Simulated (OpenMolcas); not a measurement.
# Ir⁶⁺ among point charges: CASSCF and CASPT2 levels and susceptibility, part 2 of 2

Aim: the splitting of the states of Ir⁶⁺ in the field of 6 point charges, its lowest levels with spin-orbit coupling and its magnetic susceptibility.

OpenMolcas 26.06; ANO-RCC-VTZP, DKH2, active space 3 electrons in 5 orbitals (5d), orbitals: per spin and parity. Surroundings: 6 point charges of -1.5 e arranged as a trigonal antiprism (D3d), 2.06 Å from the ion, with a polar angle of 47.6° against the regular 54.74°. The steps go on from the part before.

### Step 6. CASPT2: IPEA 0.25, imaginary shift 0.1 (closed shells correlated: 5s 5p)

a.inp

```
>>> COPY JOB001 $Project.JobIph
&CASPT2
Multistate=10 1 2 3 4 5 6 7 8 9 10
NoMult
Frozen=14 16
IPEA=0.25
Imaginary=0.1
MaxIter=60
WThr=0.0 0.3 0.05
PrWF=0.5
NoMix
>>> COPY JOB002 $Project.JobIph
&CASPT2
Multistate=40 1 2 3 4 5 6 7 8 9 10 11 12 13 14 15 16 17 18 19 20 21 22
23 24 25 26 27 28 29 30 31 32 33 34 35 36 37 38 39 40
NoMult
Frozen=14 16
IPEA=0.25
Imaginary=0.1
MaxIter=60
WThr=0.0 0.3 0.05
PrWF=0.5
NoMix
```

Run with:

```
> OMP_NUM_THREADS=1 MOLCAS_MEM=1689 MOLCAS_PROJECT=a pymolcas a.inp > a.log
```

The log of the run:

```text
Orbital specifications:
      -----------------------

      Symmetry species                           1   2
                                                ag  au
      Frozen orbitals                           14  16
      Inactive orbitals                          1   3
      Active orbitals                            5   0
      Secondary orbitals                        22  23
      Deleted orbitals                           0   0
      Number of basis functions                 42  42
Type of calculation                        SS-CASPT2
      Fock operator                              state-specific
      IPEA shift                                 0.25
      Real shift                                 0.00
      Imaginary shift                            0.10
      The input orbitals will be transformed to quasi-canonical
Reference energy:      -17816.4085706273
      E2 (Non-variational):      -0.2324374927
      Shift correction:          -0.0000561103
      E2 (Variational):          -0.2324936029
      Total energy:          -17816.6410642302
      Residual norm:              0.0000003811
      Reference weight:           0.96705
      Contributions to the CASPT2 correlation energy
      Active & Virtual Only:         -0.0146060491
      One Inactive Excited:          -0.1081938437
      Two Inactive Excited:          -0.1096375999
Reference energy:      -17816.3900804103
      E2 (Non-variational):      -0.2338455550
      Shift correction:          -0.0000575542
      E2 (Variational):          -0.2339031092
      Total energy:          -17816.6239835195
      Residual norm:              0.0000005514
      Reference weight:           0.96658
      Contributions to the CASPT2 correlation energy
      Active & Virtual Only:         -0.0149968607
      One Inactive Excited:          -0.1089661001
      Two Inactive Excited:          -0.1098825942
::    CASPT2 Root  1     Total energy: -17816.64106423
::    CASPT2 Root  2     Total energy: -17816.62398352
::    CASPT2 Root  3     Total energy: -17816.62389682
::    CASPT2 Root  4     Total energy: -17816.61059308
::    CASPT2 Root  5     Total energy: -17816.60436964
::    CASPT2 Root  6     Total energy: -17816.59926652
::    CASPT2 Root  7     Total energy: -17816.59917279
::    CASPT2 Root  8     Total energy: -17816.56478439
::    CASPT2 Root  9     Total energy: -17816.56489772
::    CASPT2 Root 10     Total energy: -17816.52639495
Orbital specifications:
      -----------------------

      Symmetry species                           1   2
                                                ag  au
      Frozen orbitals                           14  16
      Inactive orbitals                          1   3
      Active orbitals                            5   0
      Secondary orbitals                        22  23
      Deleted orbitals                           0   0
      Number of basis functions                 42  42
Type of calculation                        SS-CASPT2
      Fock operator                              state-specific
      IPEA shift                                 0.25
      Real shift                                 0.00
      Imaginary shift                            0.10
      The input orbitals will be transformed to quasi-canonical
Reference energy:      -17816.3283508208
      E2 (Non-variational):      -0.2423224406
      Shift correction:          -0.0000723077
      E2 (Variational):          -0.2423947483
      Total energy:          -17816.5707455691
      Residual norm:              0.0000004840
      Reference weight:           0.96404
      Contributions to the CASPT2 correlation energy
      Active & Virtual Only:         -0.0214414903
      One Inactive Excited:          -0.1110937056
      Two Inactive Excited:          -0.1097872447
Reference energy:      -17816.3283508196
      E2 (Non-variational):      -0.2423465627
      Shift correction:          -0.0000724992
      E2 (Variational):          -0.2424190619
      Total energy:          -17816.5707698816
      Residual norm:              0.0000004931
      Reference weight:           0.96404
      Contributions to the CASPT2 correlation energy
      Active & Virtual Only:         -0.0213871287
      One Inactive Excited:          -0.1110636113
      Two Inactive Excited:          -0.1098958227
::    CASPT2 Root  1     Total energy: -17816.57074557
::    CASPT2 Root  2     Total energy: -17816.57076988
::    CASPT2 Root  3     Total energy: -17816.56790545
::    CASPT2 Root  4     Total energy: -17816.56803280
::    CASPT2 Root  5     Total energy: -17816.56259641
::    CASPT2 Root  6     Total energy: -17816.55882237
::    CASPT2 Root  7     Total energy: -17816.55654586
::    CASPT2 Root  8     Total energy: -17816.55029372
::    CASPT2 Root  9     Total energy: -17816.55028950
::    CASPT2 Root 10     Total energy: -17816.54831362
::    CASPT2 Root 11     Total energy: -17816.54835256
::    CASPT2 Root 12     Total energy: -17816.54915744
::    CASPT2 Root 13     Total energy: -17816.54285174
::    CASPT2 Root 14     Total energy: -17816.54285622
::    CASPT2 Root 15     Total energy: -17816.53383933
::    CASPT2 Root 16     Total energy: -17816.52673278
::    CASPT2 Root 17     Total energy: -17816.52674655
::    CASPT2 Root 18     Total energy: -17816.52609076
::    CASPT2 Root 19     Total energy: -17816.52471158
::    CASPT2 Root 20     Total energy: -17816.52445488
::    CASPT2 Root 21     Total energy: -17816.51962027
::    CASPT2 Root 22     Total energy: -17816.51960931
::    CASPT2 Root 23     Total energy: -17816.51652022
::    CASPT2 Root 24     Total energy: -17816.51892124
::    CASPT2 Root 25     Total energy: -17816.51891224
::    CASPT2 Root 26     Total energy: -17816.50800665
::    CASPT2 Root 27     Total energy: -17816.50471340
::    CASPT2 Root 28     Total energy: -17816.50474444
::    CASPT2 Root 29     Total energy: -17816.48070673
::    CASPT2 Root 30     Total energy: -17816.48042551
```

This run: 7.1 s of run time, 1 thread of Arm Neoverse V2, shared host.

SS-CASPT2: lowest energy less the reference's lowest, -0.2325 hartree; reference weights 0.960 to 0.967.

Spin-free states, with their symmetry labels:

```csv
state,degeneracy,E (cm-1),free-ion L (%)
4A2,1,0,F (97)
4E,2,3758,F (96)
4A1,1,6688,F (100)
4A2,1,8054,F (96)
4E,2,9184,F (99)
2E,2,15430,G (67)
2E,2,16043,G (56)
4E,2,16729,P (96)
2A2,1,17222,G (81)
2A1,1,18050,G (91)
2A1,1,18550,G (68)
2E,2,19922,G (90)
2A2,1,20171,P (49)
2E,2,20352,H (66)
2E,2,21555,H (32)
2A1,1,23533,H (68)
2E,2,25091,H (71)
4A2,1,25167,P (93)
2A2,1,25234,H (63)
2E,2,25565,H (62)
2E,2,26655,H (57)
2E,2,26808,D (57)
2A1,1,27334,D (61)
2A2,1,29203,H (77)
```

With spin-orbit coupling:

```tsv
E (cm-1)	Degeneracy	Label	2S+1	g
0	2	E1/2	4	0.48 0.48 1.03
2850	2	E3/2	4	0.00 0.00 1.51
8870	2	E3/2	4	0.00 0.00 3.31
9520	2	E1/2	4	0.42 1.91 1.91
11620	2	E1/2	4	0.25 0.25 4.16
15330	2	E3/2	4	0.00 0.00 3.33
15600	2	E1/2	4	1.17 1.17 3.52
16060	2	E1/2	4	0.06 0.06 0.52
16910	2	E1/2	4	0.48 0.48 7.16
17870	2	E3/2	2	0.00 0.00 8.75
18600	2	E1/2	4	1.65 2.49 2.49
18990	2	E1/2	4	0.51 3.17 3.17
20100	2	E3/2	4	0.00 0.00 0.98
20790	2	E1/2	2	1.00 1.00 5.85
21470	2	E1/2	4	2.12 2.43 2.43
21920	2	E3/2	4	0.00 0.00 2.75
22270	2	E1/2	4	0.10 1.22 1.22
27760	2	E1/2	2	1.65 1.65 3.64
28390	2	E1/2	2	1.87 1.87 4.95
28830	2	E3/2	2	0.00 0.00 7.07
29520	2	E1/2	2	1.61 2.27 2.27
30140	2	E1/2	4	0.19 0.19 6.99
30240	2	E3/2	2	0.00 0.00 5.57
31930	2	E1/2	2	2.29 2.29 2.87
```

Powder χT (cm³ K/mol): 0.05 at 2 K, 0.05 at 5 K, 0.05 at 10 K, 0.05 at 20 K, 0.05 at 50 K, 0.06 at 100 K, 0.06 at 150 K, 0.06 at 200 K, 0.07 at 250 K, 0.07 at 300 K.

### Step 7. The methods side by side

A. CASSCF
B. SS-CASPT2, IPEA 0.25, imaginary shift 0.1 (closed shells correlated: 5s 5p)

```csv
method,ground state,first state of that spin (cm-1),first gap with spin-orbit (cm-1),χT at 300 K
A,4A2,4E 4058,2849.1,0.07
B,4A2,4E 3758,2846.3,0.07
```

### Step 8. What came out

What follows sums up all 2 parts.

| quantity | value |
| --- | --- |
| method | SS-CASPT2, IPEA 0.25, imaginary shift 0.1 (closed shells correlated: 5s 5p) |
| spin-free ground state | 4A2, 1-fold in its orbital part |
| first state of the same spin within the active space | 4E at 3760 cm⁻¹ |
| lowest level | 2-fold E1/2, g = 0.48, 0.48, 1.03 |
| next level | 2846.3 cm⁻¹ |
| χT at 300 K | 0.07 cm³ K/mol |
| effective moment at 300 K | 0.77 μB |

Cost by method:

```csv
method,time of its own steps,time with the reference
A. CASSCF,9.5 s,9.5 s
"B. SS-CASPT2, IPEA 0.25, imaginary shift 0.1, +5s 5p",7.1 s,17 s
```

Times are of one thread on a shared host.

The spin-free ground state (4A2) comes to 97 % from free-ion F terms and keeps the highest spin of the shell. χT at 300 K is 0.07, against 1.88 cm³ K/mol for the spin alone, so spin-orbit coupling lowers it. CASPT2 does not keep the components of a term degenerate, and the means are used. The field of point charges can differ much from that of real complexes. This is an electrostatic model: the charges have no orbitals.
